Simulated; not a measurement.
# C2H7BSe: vertical spin-state energies from a Python script

Which spin state of C2H7BSe lies lowest at this geometry? The task is vertical spin-state energies, for C2H7BSe. SMILES: BC(C)[SeH].

All numbers are computed with the Python package of the program. Level of theory: MP2/def2-SVP.

### Step 1. The structure

Bond lengths: B1–C2 1.535 Å, C2–C3 1.504 Å, C2–Se4 1.898 Å, B1–H5 1.243 Å, B1–H6 1.196 Å, C2–H7 1.132 Å, C3–H8 1.060 Å, C3–H9 1.171 Å, C3–H10 1.122 Å, Se4–H11 1.471 Å. Angles (14 of 16 angles, heavy atoms first): B1–C2–C3 110.0°, B1–C2–Se4 111.5°, C3–C2–Se4 109.5°, B1–C2–H7 108.7°, C3–C2–H7 109.0°, Se4–C2–H7 108.1°, C2–B1–H5 119.8°, C2–B1–H6 125.7°, C2–C3–H8 114.2°, C2–C3–H9 111.6°, C2–C3–H10 111.6°, C2–Se4–H11 94.8°, H5–B1–H6 114.5°, H8–C3–H9 105.8°.

No structure file is read: the coordinates are typed or built in the script.

### Step 2. The script

The input, spin.py:

```python
'''Vertical spin-state energies of C2H7BSe.'''

import dft as az

molecule = (
    az.Crystal.molecule()
    .atom('B', (-0.7814, 1.3523, -0.0304))
    .atom('C', (0.0533, 0.1192, -0.4026))
    .atom('C', (0.599, -0.5258, 0.8417))
    .atom('Se', (-0.9709, -1.1479, -1.3767))
    .atom('H', (-1.3264, 2.0217, -0.9247))
    .atom('H', (-0.9891, 1.7448, 1.08))
    .atom('H', (0.9171, 0.4496, -1.0558))
    .atom('H', (-0.1448, -0.8609, 1.5184))
    .atom('H', (1.2747, 0.2127, 1.4493))
    .atom('H', (1.2624, -1.3975, 0.5983))
    .atom('H', (0.1716, -2.0252, -1.6768))
)

job = molecule.calculation().basis(gaussian='def2-SVP').correlation('MP2')
found = {}
for unpaired in [0, 2]:
    data = job.spin('collinear', total=unpaired).run().report
    s = unpaired / 2
    found[unpaired] = data['free_energy_ev']
    print(f'2S+1 = {unpaired + 1}: E = {found[unpaired]:.5f} eV, <S^2> = {abs(data["mean_field"]["state"]["spin_squared"]):.3f} (pure state {s * (s + 1):.2f})')
lowest = min(found, key=found.get)
for unpaired, e in found.items():
    print(f'multiplicity {unpaired + 1}: {23.060548 * (e - found[lowest]):.1f} kcal/mol above the lowest')
```

### Step 3. The input behind the calls

The engine receives this input (first run):

```yaml
crystal:
  periodic: [false, false, false]
  atoms:
    - { symbol: B, position_ang: [-0.7814, 1.3523, -0.0304] }
    - { symbol: C, position_ang: [0.0533, 0.1192, -0.4026] }
    - { symbol: C, position_ang: [0.599, -0.5258, 0.8417] }
    - { symbol: Se, position_ang: [-0.9709, -1.1479, -1.3767] }
    - { symbol: H, position_ang: [-1.3264, 2.0217, -0.9247] }
    - { symbol: H, position_ang: [-0.9891, 1.7448, 1.08] }
    - { symbol: H, position_ang: [0.9171, 0.4496, -1.0558] }
    - { symbol: H, position_ang: [-0.1448, -0.8609, 1.5184] }
    - { symbol: H, position_ang: [1.2747, 0.2127, 1.4493] }
    - { symbol: H, position_ang: [1.2624, -1.3975, 0.5983] }
    - { symbol: H, position_ang: [0.1716, -2.0252, -1.6768] }
basis:
  gaussian:
    orbitals: def2-SVP
magnetization:
  spin_polarized: true
  initial_magnetization: 0.0
correlation:
  method: mp2
```

### Step 4. Launch

The run is started by

```bash
python spin.py
```

Log:

```text
2S+1 = 1: E = -68151.91321 eV, <S^2> = 0.000 (pure state 0.00)
2S+1 = 3: E = -68147.74448 eV, <S^2> = 2.023 (pure state 2.00)
multiplicity 1: 0.0 kcal/mol above the lowest
multiplicity 3: 96.1 kcal/mol above the lowest
```

It took 16 s on 1 thread of Arm Neoverse V2, shared host; peak memory 0.44 GiB.

### Step 5. Inputs of later runs

The engine's inputs for the other runs:

Run 2, against run 1:

```diff
@@ -20 +20 @@
-  initial_magnetization: 0.0
+  initial_magnetization: 2.0
```

Lines on the test bed's own set-up are left out of the output.

### Step 6. The runs side by side

The 2 runs, in the order started:

```
run  2S+1  energy from run 1 (eV)  <S²>  iterations in all  CPU time (s)
  1     1                  0.0000  0.00                 12           3.4
  2     3                  4.1687  2.02                 68            13
```

### Step 7. What came out

```
        quantity             value
   runs compared                 2
          lowest  run 1 (2S+1 = 1)
next above it by          4.169 eV
```

What this shows: In order: multiplicity 1 (+0.00 eV) and multiplicity 3 (+4.17 eV), all at the one geometry. The geometry is a force-field or estimated start, not a minimum of this method, and the basis set is short of its limit. All parts are taken at fixed geometry, without zero-point energy.
